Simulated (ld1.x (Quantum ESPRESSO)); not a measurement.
# Erbium: generating and testing an RRKJ potential

Task: generate the file, and judge it by its errors in other configurations, its logarithmic derivatives, its ghosts and its cutoff.

Program: ld1.x (Quantum ESPRESSO) 7.5. Reference atom: LDA (PZ), scalar-relativistic, spherical and spin-unpolarised. All values are calculated.

1 further run of the same task is left out (it didn't finish).

## 1. The design

Typed settings, in words:

```
element                 : erbium (Er, Z = 68)
type                    : norm-conserving RRKJ (Kleinman–Bylander form)
frozen core             : [Kr] 4d10 4f11
valence charge          : 11
reference configuration : 5s2 5p6 5d1 6s0 6p0 (charge +2)
partial waves           : 5s (bound): rc 1.86 bohr; 5d (bound): rc 2.20 bohr; 5p (bound): rc 2.30 bohr
local potential         : the p channel
core correction         : not asked for
```

An earlier all-electron run gives the scale for the radii.

All-electron outer shells of the reference configuration (LDA (PZ), scalar-relativistic, ld1.x):

| shell | level (eV) | outermost node (bohr) | outermost maximum (bohr) |
| --- | --- | --- | --- |
| 5s | -70.62 | 0.60 | 1.10 |
| 5p | -44.28 | 0.65 | 1.26 |
| 4f | -24.13 | – | 0.51 |
| 6s | -16.04 | 1.47 | 2.87 |
| 5d | -15.40 | 0.72 | 1.81 |
| 6p | -11.12 | 1.75 | 3.55 |
| 5f | -4.20 | 1.21 | 5.71 |

## 2. Generation

Er.in

```
 &input
   title='Er', zed=68., rel=1, dft='PZ', iswitch=3,
   config='[Xe] 4f11 5d1 6s0 6p0',
   nld=3, rlderiv=2.50, eminld=-7.0, emaxld=5.0, deld=0.02
 /
 &inputp
   pseudotype=2, tm=.false., lloc=1,
   nlcc=.false.,
   file_pseudopw='Er.UPF', file_wfcaegen='ae.wfc', file_wfcncgen='nc.wfc', file_beta='beta', file_chi='chi'
 /
3
5S  1  0   2.00   0.00  1.86  1.86  0.0
5D  3  2   1.00   0.00  2.20  2.20  0.0
5P  2  1   6.00   0.00  2.30  2.30  0.0
 &test
   configts(1)='5s2 5p6 5d1 6s0 6p0'
 /
```

Run with:

```sh
ld1.x < Er.in > Er.out
```

Output in Er.out (without the banner and most projector matrices):

```text
     Program LD1 v.7.5
     --------------------------- All-electron run ----------------------------

     Er
     scalar relativistic calculation

     atomic number is 68.00
     dft =PZ   lsd =0 sic =0 latt =0  beta=0.20 tr2=1.0E-14
     Exchange-correlation= PZ
                           (   1   1   0   0   0   0   0)
     mesh =1267 r(mesh) = 100.03222 a.u. xmin = -7.00 dx = 0.01250
     1 Ry =  13.60569312 eV, c = 137.03599908

     n l     nl                  e(Ry)          e(Ha)          e(eV)
     1 0     1S 1( 2.00)     -4214.9055     -2107.4528    -57346.7108
     2 0     2S 1( 2.00)      -709.4969      -354.7485     -9653.1975
     2 1     2P 1( 6.00)      -627.9400      -313.9700     -8543.5590
     3 0     3S 1( 2.00)      -160.2159       -80.1079     -2179.8482
     3 1     3P 1( 6.00)      -135.4107       -67.7053     -1842.3564
     4 0     4S 1( 2.00)       -32.8559       -16.4279      -447.0271
     4 1     4P 1( 6.00)       -24.6846       -12.3423      -335.8505
     3 2     3D 1(10.00)      -104.3028       -52.1514     -1419.1122
     5 0     5S 1( 2.00)        -5.1904        -2.5952       -70.6191
     5 1     5P 1( 6.00)        -3.2543        -1.6272       -44.2773
     4 2     4D 1(10.00)       -13.7374        -6.8687      -186.9074
     4 3     4F 1(11.00)        -1.7733        -0.8867       -24.1275
     5 2     5D 1( 1.00)        -1.1322        -0.5661       -15.4044
     6 0     6S 1( 0.00)        -1.1787        -0.5893       -16.0368
     6 1     6P 1( 0.00)        -0.8171        -0.4086       -11.1178

     final scf error:  2.5E-15 reached in  30 iterations

     Etot =  -26154.378083 Ry,  -13077.189041 Ha, -355848.442015 eV

     Ekin =   28352.969898 Ry,   14176.484949 Ha,  385761.807562 eV
     Encl =  -64106.108597 Ry,  -32053.054298 Ha, -872208.040880 eV
     Eh   =   10136.049400 Ry,    5068.024700 Ha,  137907.977612 eV
     Exc  =    -537.288784 Ry,    -268.644392 Ha,   -7310.186309 eV

     normalization and overlap integrals

     s(1S/1S) =  1.000000  <r> =   0.0204  <r2> =    0.0006  r(max) =   0.0128
     s(2S/2S) =  1.000000  <r> =   0.0865  <r2> =    0.0088  r(max) =   0.0728
     s(2P/2P) =  1.000000  <r> =   0.0767  <r2> =    0.0072  r(max) =   0.0596
     s(3S/3S) =  1.000000  <r> =   0.2256  <r2> =    0.0581  r(max) =   0.2081
     s(3P/3P) =  1.000000  <r> =   0.2247  <r2> =    0.0585  r(max) =   0.2030
     s(4S/4S) =  1.000000  <r> =   0.5080  <r2> =    0.2914  r(max) =   0.4750
     s(4P/4P) =  1.000000  <r> =   0.5386  <r2> =    0.3302  r(max) =   0.4931
     s(3D/3D) =  1.000000  <r> =   0.2039  <r2> =    0.0488  r(max) =   0.1662
     s(5S/5S) =  1.000000  <r> =   1.2338  <r2> =    1.7139  r(max) =   1.0975
     s(5P/5P) =  1.000000  <r> =   1.4533  <r2> =    2.3999  r(max) =   1.2592
     s(4D/4D) =  1.000000  <r> =   0.5822  <r2> =    0.3935  r(max) =   0.5120
     s(4F/4F) =  1.000000  <r> =   0.7728  <r2> =    0.7863  r(max) =   0.5056
     s(5D/5D) =  1.000000  <r> =   2.2865  <r2> =    6.1316  r(max) =   1.8094
     s(6S/6S) =  1.000000  <r> =   3.1915  <r2> =   11.3911  r(max) =   2.8734
     s(6P/6P) =  1.000000  <r> =   3.9510  <r2> =   17.4939  r(max) =   3.5537

     ------------------------ End of All-electron run ------------------------

     --------------------- Generating NC pseudopotential ---------------------

      Generating local pot.: lloc=1, matching radius rcloc =   2.3000

      Wfc   5S  rcut= 1.879  Estimated cut-off energy=       38.00 Ry
      This function has    0 nodes for 0 < r <    1.879

      Wfc   5D  rcut= 2.183  Estimated cut-off energy=       48.66 Ry
      This function has    0 nodes for 0 < r <    2.183

     ------------------- End of pseudopotential generation -------------------

     [... the all-electron block is printed once more ...]


     Computing logarithmic derivative in   2.48870

       Warning: n=1, l=0 expected 0 nodes, found 1
       Setting wfc to zero for this iteration
       (This warning will only be printed once per wavefunction)

     Computing logarithmic derivative in   2.48870
     Computing the partial wave expansion
     R is outside the sphere for l=    0 j= 0.00
       no projector for channel:   1
     R is outside the sphere for l=    2 j= 0.00

     ---------------------- Testing the pseudopotential ----------------------

     Er
     scalar relativistic calculation

     atomic number is 68.00   valence charge is 11.00
     dft =PZ   lsd =0 sic =0 latt =0  beta=0.20 tr2=1.0E-14
     mesh =1267 r(mesh) = 100.03222 xmin = -7.00 dx = 0.01250

     n l     nl             e AE (Ry)        e PS (Ry)    De AE-PS (Ry)
     1 0     5S   1( 2.00)       -5.19040       -5.19040       -0.00000
     2 1     5P   1( 6.00)       -3.25432       -3.25432        0.00000
     3 2     5D   1( 1.00)       -1.13220       -1.13220        0.00000
     2 0     6S   1( 0.00)       -1.17868       -1.18001        0.00133
     3 1     6P   1( 0.00)       -0.81714       -0.83714        0.02000  !

     eps = 8.5E-15  iter = 15

     Etot =  -26154.378083 Ry,  -13077.189041 Ha, -355848.442015 eV
     Etotps =   -77.842339 Ry,     -38.921170 Ha,   -1059.098978 eV

     Ekin =      21.723651 Ry,      10.861826 Ha,     295.565330 eV
     Encl =    -140.446957 Ry,     -70.223478 Ha,   -1910.878195 eV
     Ehrt =      49.564647 Ry,      24.782324 Ha,     674.361379 eV
     Ecxc =      -8.924014 Ry,      -4.462007 Ha,    -121.417402 eV
     Epseu=       0.240334 Ry,       0.120167 Ha,       3.269909 eV

     ---------------------- End of pseudopotential test ----------------------
```

Wall time 2.5 s (1 thread, shared host). This counts the later configuration tests of the new file too.

Partial waves on a coarse radial grid (AE all-electron, PS pseudo):

```
r (bohr)    5s AE   5s PS
   0.115   0.1590  0.0893
   0.230   0.1573  0.1869
   0.345  -0.4777  0.2982
   0.460  -0.5067  0.4241
   0.575  -0.1103  0.5596
   0.690   0.3588  0.6951
   0.805   0.7269  0.8177
   0.920   0.9525  0.9141
   1.035   1.0523  0.9734
   1.150   1.0599  0.9900
   1.265   1.0077  0.9641
   1.380   0.9216  0.9021
   1.495   0.8199  0.8147
   1.610   0.7145  0.7145
   1.725   0.6130  0.6134
   1.840   0.5196  0.5196
   1.955   0.4360  0.4360
   2.070   0.3629  0.3629
   2.185   0.3001  0.3001
   2.300   0.2467  0.2467
   2.415   0.2019  0.2019
   2.530   0.1645  0.1645
   2.645   0.1336  0.1336
   2.760   0.1081  0.1081
   2.875   0.0872  0.0872
   2.990   0.0702  0.0702
```

## 3. Testing the new file in other configurations

Er.test.in

```
 &input
   title='Er', zed=68., rel=1, dft='PZ', iswitch=2,
   config='[Xe] 4f11 5d1 6s0 6p0'
 /
 &test
   file_pseudo='Er.UPF', nconf=10,
   configts(1)='5s2 5p6 5d1 6s0 6p0',
   configts(2)='5s2 5p6 5d1 6s2 6p0',
   configts(3)='5s2 5p6 5d1 6s1 6p0',
   configts(4)='5s2 5p6 5d0 6s0 6p0',
   configts(5)='5s2 5p6 5d1.5 6s1.5 6p0',
   configts(6)='5s2 5p6 5d0 6s2 6p1',
   configts(7)='5s2 5p6 5d1 6s0 6p1',
   configts(8)='5s2 5p6 5d2 6s1 6p0',
   configts(9)='5s2 5p6 5d1 6s0 6p0', lsdts(9)=1,
   configts(10)='5s2 5p6 5d1 6s2 6p0', lsdts(10)=1
 /
```

Run with:

```sh
ld1.x < Er.test.in > Er.test.out
```

The log of this run is not shown; its spin-polarised tests are left out, since the frozen open f shell can't follow them.

Excitation and ionisation energies from 5s2 5p6 5d1 6s0 6p0, with the error of the potential. A star marks tests that logged a warning.

| valence configuration | charge | ΔE all-electron (eV) | error AE − PS (meV) |
| --- | --- | --- | --- |
| 5s2 5p6 5d1 6s2 6p0 | 0 | -20.308 | +91 |
| 5s2 5p6 5d1 6s1 6p0 | +1 | -13.050 | +43 |
| 5s2 5p6 5d0 6s0 6p0 * | +3 | 20.193 | -15 |
| 5s2 5p6 5d1.5 6s1.5 6p0 | 0 | -19.114 | +67 |
| 5s2 5p6 5d0 6s2 6p1 | 0 | -18.838 | +237 |
| 5s2 5p6 5d1 6s0 6p1 | +1 | -8.982 | +188 |
| 5s2 5p6 5d2 6s1 6p0 | 0 | -17.850 | +44 |

## 4. Scattering by logarithmic derivatives

Taken from the files of the generation run. The phase is arctan(r·u′/u) with u = r·R, unwrapped, with energies in Ry. A pole is an energy at which the radial function vanishes at the test radius. The pseudo phase is shifted by a multiple of π to meet the all-electron one at the reference energy. Levels narrower than the energy grid can be missing from the poles. The last column is the largest difference on the grid between −1 and +1 Ry.

| channel | radius (bohr) | reference (Ry) | poles AE | poles PS | window around the reference with phases within 0.05 rad (Ry) | largest difference near zero (rad) |
| --- | --- | --- | --- | --- | --- | --- |
| s | 2.49 | -5.19 | -5.07, 3.13 | -5.07, 3.55 | the whole range | 0.030 |
| p | 2.49 | -3.25 | -2.93, 4.97 | -2.93, 3.73 | below -0.8 | 0.647 |
| d | 2.49 | -1.13 | 0.06 | 0.06 | below 2.8 | 0.002 |

Phases (rad) along the scan:

```
E (Ry)    p AE    p PS    d AE    d PS
 -7.00   1.385   1.385   1.401   1.401
 -6.48   1.373   1.372   1.392   1.392
 -5.96   1.356   1.355   1.382   1.382
 -5.44   1.335   1.333   1.370   1.370
 -4.92   1.301   1.299   1.355   1.355
 -4.40   1.240   1.237   1.335   1.335
 -3.88   1.052   1.046   1.310   1.310
 -3.36  -0.950  -0.951   1.273   1.273
 -2.84  -1.605  -1.608   1.216   1.216
 -2.32  -1.722  -1.728   1.107   1.107
 -1.80  -1.792  -1.804   0.822   0.822
 -1.28  -1.862  -1.885  -0.316  -0.316
 -0.76  -1.955  -2.004  -1.257  -1.257
 -0.24  -2.110  -2.241  -1.500  -1.500
  0.28  -2.441  -2.863  -1.610  -1.611
  0.80  -3.207  -3.853  -1.685  -1.687
  1.32  -3.981  -4.306  -1.756  -1.759
  1.84  -4.317  -4.488  -1.842  -1.849
  2.36  -4.470  -4.583  -1.976  -1.993
  2.88  -4.556  -4.644  -2.257  -2.310
  3.40  -4.613  -4.689  -3.012  -3.173
  3.92  -4.653  -4.726  -3.943  -4.040
  4.44  -4.685  -4.759  -4.311  -4.355
  4.96  -4.712  -4.792  -4.465  -4.492
```

## 5. Plane-wave convergence, by spherical Bessel functions

A separate test, outside the generator: the pseudo-atom's Hamiltonian at the reference potential is diagonalised in spherical Bessel functions j_l(qr) that vanish at 20 bohr, with q² up to the cutoff.

All-electron valence levels (Ry): 5s -5.1904, 6s -1.1787, 5d -1.1322, 5p -3.2543, 6p -0.8171. The lowest levels of each channel (Ry) by cutoff; the last column sums, over occupied levels, occupation times the distance from the level at 400 Ry. A positive value at high cutoff is not a bound level.

```
cutoff (Ry)     s #1     s #2     d #1     p #1     p #2     f #1  Σ f·Δε (mRy)
          8  -4.8031  -1.0270  -1.0228  -3.0674  -0.7790  -0.3140        2005.5
         10  -4.8827  -1.0548  -1.0713  -3.1744  -0.8054  -0.3151        1156.1
         12  -4.9736  -1.0860  -1.1031  -3.2263  -0.8220  -0.3159         630.9
         15  -5.0532  -1.1152  -1.1206  -3.2508  -0.8336  -0.3165         306.9
         18  -5.1346  -1.1494  -1.1304  -3.2536  -0.8361  -0.3167         117.8
         25  -5.1806  -1.1733  -1.1320  -3.2540  -0.8371  -0.3168          22.1
         30  -5.1889  -1.1788  -1.1321  -3.2542  -0.8371  -0.3168           4.0
         35  -5.1900  -1.1798  -1.1322  -3.2543  -0.8371  -0.3168           1.0
         40  -5.1901  -1.1798  -1.1322  -3.2543  -0.8371  -0.3168           0.7
         45  -5.1902  -1.1799  -1.1322  -3.2543  -0.8371  -0.3168           0.5
        400  -5.1904  -1.1800  -1.1322  -3.2543  -0.8371  -0.3168           0.0
```

The sum stays within 10 mRy from 30 Ry and within 1 mRy from 35 Ry. The sum leaves out empty levels, which can need more. Ghost test: no level below the all-electron spectrum of its channel (s, d, p, f tested).

## 6. Outcome

```
                                                quantity                              value
               cutoffs for 10 and 1 mRy, occupied levels                    30 Ry and 35 Ry
                                            bound ghosts                         none found
                            largest test error (AE − PS)  +237 meV, for 5s2 5p6 5d0 6s2 6p1
largest phase difference near zero energy, channels read                          0.647 rad
```

In words: The worst unpolarised test, 5s2 5p6 5d0 6s2 6p1, is off by 237 meV on 18.8 eV; by total energies transferability rates as poor. It counts as soft on the atom at that tolerance, with 30 Ry needed at the looser tolerance. The slowest occupied level is 5s: taken alone it needs 35 Ry to come within 1 mRy, against 21 Ry for 5d. The Bessel-basis test finds no level below the valence levels. Near zero energy the largest phase difference among the channels read is 0.65 rad, in the p channel. 
